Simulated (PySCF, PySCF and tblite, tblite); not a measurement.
**C6H9F: a path driven as ring inversion, and NMR exchange**

How fast is ring inversion in C6H9F (`C=C1CC[C@H](F)C1`), and when do the exchanging lines merge?

Programs: PySCF 2.14.0 with density-fitted response routines of our own, and tblite 0.8.0. All values are computed, except where a source is named. Atoms count from 0 throughout.

### Step 1. The molecule as given

16 atoms, charge 0, multiplicity 1; geometry from: force field or distance geometry start.

Bonds of the start (Å): C0–C1 1.35, C0–H7 1.09, C0–H8 1.08, C1–C2 1.49, C1–C6 1.50, C2–C3 1.52, C2–H10 1.10, C2–H9 1.09, C3–C4 1.52, C3–H11 1.11, C3–H12 1.09, C4–C6 1.52, C4–F5 1.35, C4–H13 1.10, C6–H14 1.09, C6–H15 1.11.

### Step 2. GFN2-xTB relaxation, start minimum

Job settings and geometry (Å):

```
{"job": {"xc": "GFN2-xTB", "basis": "xTB", "kind": "relax"}, "charge": 0, "multiplicity": 1}
C      2.249400    -0.258900    -0.260300
C      0.913100    -0.093500    -0.142200
C      0.229000     1.224800     0.005700
C     -1.167000     0.844100     0.484900
C     -1.420200    -0.504700    -0.170200
F     -2.384800    -1.184900     0.487100
C     -0.080200    -1.221100    -0.090700
H      2.918300     0.602000    -0.274600
H      2.690700    -1.246200    -0.343500
H      0.713900     1.901100     0.709700
H      0.148400     1.711800    -0.979500
H     -1.186100     0.722200     1.586600
H     -1.931700     1.579700     0.240500
H     -1.732800    -0.376300    -1.221400
H      0.039600    -1.919300    -0.913700
H     -0.007200    -1.771900     0.870200
```

Run with:

```
> OMP_NUM_THREADS=1 python ens_run.py task.json out
```

The driver reads the study from task.json and runs its stages one after another.

The program printed:

```text
step      E/eV     max force
  0    -602.82955    2.364
  1    -602.87413    1.771
  2    -602.90167    0.254
  3    -602.90743    0.170
  4    -602.91354    0.128
  5    -602.91523    0.109
  6    -602.91680    0.106
  7    -602.91753    0.098
  8    -602.91814    0.061
  9    -602.91846    0.038
 10    -602.91864    0.035
 11    -602.91877    0.034
 12    -602.91889    0.027
 13    -602.91900    0.021
 14    -602.91909    0.019
 15    -602.91915    0.018
 16    -602.91921    0.015
 17    -602.91924    0.013
 18    -602.91926    0.009
 19    -602.91927    0.009
 20    -602.91928    0.010
 21    -602.91930    0.009
 22    -602.91931    0.009
 23    -602.91932    0.006
 24    -602.91933    0.008
 25    -602.91934    0.007
 26    -602.91935    0.007
 27    -602.91936    0.008
 28    -602.91937    0.008
 29    -602.91938    0.010
 30    -602.91940    0.011
 31    -602.91941    0.009
 32    -602.91942    0.008
 33    -602.91943    0.007
 34    -602.91944    0.009
 35    -602.91945    0.010
 36    -602.91946    0.009
 37    -602.91947    0.007
 38    -602.91948    0.005
 39    -602.91948    0.004
 40    -602.91948    0.004
 41    -602.91948    0.004
 42    -602.91948    0.004
 43    -602.91949    0.003
```

Gain 0.090 eV; displacement 0.03 Å root mean square.

### Step 3. Relaxed scan, ring torsion 0 driven

Job settings and geometry (Å):

```
{"job": {"xc": "GFN2-xTB", "basis": "xTB", "coordinate": [["t", [6, 1, 2, 3], 1.0]], "kind": "drive"}, "charge": 0, "multiplicity": 1}
C      2.243498    -0.254411    -0.260089
C      0.938945    -0.097296    -0.129947
C      0.225434     1.223276     0.014658
C     -1.179952     0.855569     0.487262
C     -1.427787    -0.502305    -0.167592
F     -2.404225    -1.213685     0.497242
C     -0.074335    -1.210141    -0.098596
H      2.916390     0.585803    -0.260663
H      2.689865    -1.227643    -0.370624
H      0.738114     1.892984     0.704067
H      0.180185     1.717859    -0.959569
H     -1.197742     0.721597     1.570072
H     -1.931871     1.594480     0.216472
H     -1.782302    -0.397040    -1.199962
H      0.069539    -1.929673    -0.903870
H     -0.011357    -1.750432     0.849728
```

The program printed:

```text
point  coordinate     E/eV
  0      7.200     -602.91609
  1      0.200     -602.90779
  2     -6.800     -602.89611
  3    -13.800     -602.88205
```

The highest point is number 3, 0.8 kcal/mol above the first.

### Step 4. Relaxed scan, ring torsion 2 driven

Job settings and geometry (Å):

```
{"job": {"xc": "GFN2-xTB", "basis": "xTB", "coordinate": [["t", [2, 3, 4, 6], 1.0]], "kind": "drive"}, "charge": 0, "multiplicity": 1}
C      2.241787    -0.254098    -0.271488
C      0.938175    -0.097246    -0.132004
C      0.225550     1.223411     0.017926
C     -1.182228     0.855581     0.483558
C     -1.427300    -0.501663    -0.173689
F     -2.409022    -1.212618     0.483662
C     -0.074765    -1.210095    -0.096421
H      2.914391     0.586309    -0.275559
H      2.687708    -1.227042    -0.386427
H      0.736439     1.888160     0.713466
H      0.185297     1.724094    -0.953298
H     -1.204926     0.720678     1.566183
H     -1.932730     1.594942     0.209903
H     -1.774068    -0.395382    -1.208633
H      0.070839    -1.935128    -0.896428
H     -0.014280    -1.743837     0.855849
```

The program printed:

```text
point  coordinate     E/eV
  0     23.100     -602.88487
  1      7.900     -602.83908
  2     -7.700     -602.84123
  3    -23.000     -602.88612
  4    -37.500     -602.90862
```

The highest point is number 1, 1.1 kcal/mol above the first.

### Step 5. Nudged elastic band, leg 1

Job settings and geometry (Å):

```
{"job": {"xc": "GFN2-xTB", "basis": "xTB", "kind": "neb"}, "charge": 0, "multiplicity": 1}
C      2.243498    -0.254411    -0.260089
C      0.938945    -0.097296    -0.129947
C      0.225434     1.223276     0.014658
C     -1.179952     0.855569     0.487262
C     -1.427787    -0.502305    -0.167592
F     -2.404225    -1.213685     0.497242
C     -0.074335    -1.210141    -0.098596
H      2.916390     0.585803    -0.260663
H      2.689865    -1.227643    -0.370624
H      0.738114     1.892984     0.704067
H      0.180185     1.717859    -0.959569
H     -1.197742     0.721597     1.570072
H     -1.931871     1.594480     0.216472
H     -1.782302    -0.397040    -1.199962
H      0.069539    -1.929673    -0.903870
H     -0.011357    -1.750432     0.849728
```

The program printed:

```text
image   E - E0 / eV
  0       0.0000
  1       0.0083
  2       0.0077
  3       0.0436
  4       0.0863
  5       0.0482
  6       0.0053
```

The highest point is number 4, 2.0 kcal/mol above the first.

### Step 6. Saddle search, leg 1

Job settings and geometry (Å):

```
{"job": {"xc": "GFN2-xTB", "basis": "xTB", "kind": "saddle"}, "charge": 0, "multiplicity": 1}
C      2.251887    -0.262849    -0.261256
C      0.947967    -0.099877    -0.127706
C      0.268527     1.213445     0.150393
C     -1.232777     0.924842     0.271097
C     -1.440652    -0.573297     0.005382
F     -2.041307    -1.163247     1.105588
C     -0.067076    -1.203281    -0.235943
H      2.937103     0.562487    -0.172001
H      2.685266    -1.226945    -0.464459
H      0.664302     1.656374     1.065382
H      0.470538     1.914754    -0.661464
H     -1.597689     1.146769     1.273760
H     -1.810004     1.521766    -0.433437
H     -2.134340    -0.756113    -0.822535
H     -0.016061    -1.685194    -1.213138
H      0.114316    -1.969636     0.520337
```

The program printed:

```text
step      E/eV     max force
  0    -602.83322   0.0192
  1    -602.83333   0.0108
  2    -602.83426   0.0338
  3    -602.83389   0.0090
  4    -602.83505   0.0261
  5    -602.83432   0.0064
  6    -602.83504   0.0071
  7    -602.83590   0.0122
  8    -602.83690   0.0132
  9    -602.83803   0.0137
 10    -602.83927   0.0134
 11    -602.84116   0.0136
 12    -602.84318   0.0222
 13    -602.84531   0.0237
 14    -602.84749   0.0256
 15    -602.84967   0.0263
 16    -602.85178   0.0136
 17    -602.85438   0.0313
 18    -602.85658   0.0375
 19    -602.85807   0.0498
 20    -602.85856   0.0980
 21    -602.85863   0.0045
 22    -602.85892   0.0112
 23    -602.85896   0.0051
 24    -602.85896   0.0000
lowest wavenumbers (cm-1): -59.5 75.5 350.6 381.7 389.7 410.8
```

Point group C1; 1 imaginary mode, 60i cm⁻¹, carried by F5, C3, C2, H11. Steps downhill from it reached both ends.

### Step 7. Shieldings, start: BHandHLYP/pcSseg-1

Job settings and geometry (Å):

```
{"job": {"kind": "nmr", "xc": "BHandHLYP", "basis": "pcSseg-1", "pop": false}, "charge": 0, "multiplicity": 1}
C      2.243498    -0.254411    -0.260089
C      0.938945    -0.097296    -0.129947
C      0.225434     1.223276     0.014658
C     -1.179952     0.855569     0.487262
C     -1.427787    -0.502305    -0.167592
F     -2.404225    -1.213685     0.497242
C     -0.074335    -1.210141    -0.098596
H      2.916390     0.585803    -0.260663
H      2.689865    -1.227643    -0.370624
H      0.738114     1.892984     0.704067
H      0.180185     1.717859    -0.959569
H     -1.197742     0.721597     1.570072
H     -1.931871     1.594480     0.216472
H     -1.782302    -0.397040    -1.199962
H      0.069539    -1.929673    -0.903870
H     -0.011357    -1.750432     0.849728
```

The program printed:

```text
coarse grid: 13184 points
cycle   1  E = -333.5488161812  dE =  1.140e+00  |g| = 5.364e-01  |ddm| = 3.510e+00
cycle   2  E = -333.5641041217  dE = -1.529e-02  |g| = 5.392e-01  |ddm| = 7.800e-01
cycle   3  E = -333.6088477520  dE = -4.474e-02  |g| = 5.947e-02  |ddm| = 4.144e-01
cycle   4  E = -333.6093777759  dE = -5.300e-04  |g| = 3.264e-02  |ddm| = 7.572e-02
cycle   5  E = -333.6096320015  dE = -2.542e-04  |g| = 6.104e-03  |ddm| = 3.568e-02
cycle   6  E = -333.6096400421  dE = -8.041e-06  |g| = 2.391e-03  |ddm| = 6.322e-03
final grid: 127200 points
cycle   7  E = -333.6511949293  dE = -1.948e-05  |g| = 4.092e-03  |ddm| = 1.894e-02
cycle   8  E = -333.6511931787  dE =  1.751e-06  |g| = 5.051e-03  |ddm| = 8.096e-03
cycle   9  E = -333.6511990375  dE = -5.859e-06  |g| = 3.264e-04  |ddm| = 4.418e-03
cycle  10  E = -333.6511990592  dE = -2.167e-08  |g| = 1.419e-04  |ddm| = 3.771e-04
cycle  11  E = -333.6511990640  dE = -4.828e-09  |g| = 1.563e-05  |ddm| = 1.377e-04
cycle  12  E = -333.6511990641  dE = -4.979e-11  |g| = 8.050e-06  |ddm| = 2.426e-05
converged SCF energy = -333.6511990641

GIAO shielding tensors (ppm)
atom      isotropic    diamagn.    paramagn.     s11        s22        s33       span
  0 C       70.558     250.552    -179.994    -48.980    100.531    160.122    209.102
  1 C       29.038     262.258    -233.221    -92.024     42.971    136.167    228.191
  2 C      154.904     246.219     -91.315    131.077    156.497    177.137     46.060
  3 C      150.795     247.399     -96.604    126.002    155.121    171.262     45.259
  4 C       91.055     244.225    -153.169     46.251     80.864    146.051     99.799
  5 F      394.288     471.018     -76.729    379.055    395.414    408.397     29.342
  6 C      145.348     246.167    -100.818    120.396    148.170    167.480     47.083
  7 H       26.611      30.506      -3.895     23.241     25.089     31.502      8.260
  8 H       26.595      30.460      -3.865     23.287     24.912     31.585      8.298
  9 H       29.379      30.422      -1.043     25.085     28.140     34.911      9.826
 10 H       29.620      30.401      -0.781     25.081     28.372     35.408     10.328
 11 H       29.989      30.314      -0.325     26.462     28.580     34.926      8.465
 12 H       29.737      29.388       0.349     25.718     27.652     35.841     10.123
 13 H       26.788      30.023      -3.235     24.226     26.972     29.167      4.941
 14 H       29.002      30.100      -1.098     25.011     28.255     33.741      8.729
 15 H       29.265      29.993      -0.728     25.574     28.524     33.697      8.123
```

It took 19 s on 1 thread of Intel Xeon Platinum 8488C, shared host; peak memory 0.76 GiB.

In short: HOMO -8.18 eV, LUMO 1.14 eV; dipole 1.71 D.

[end of part 1 of 2]
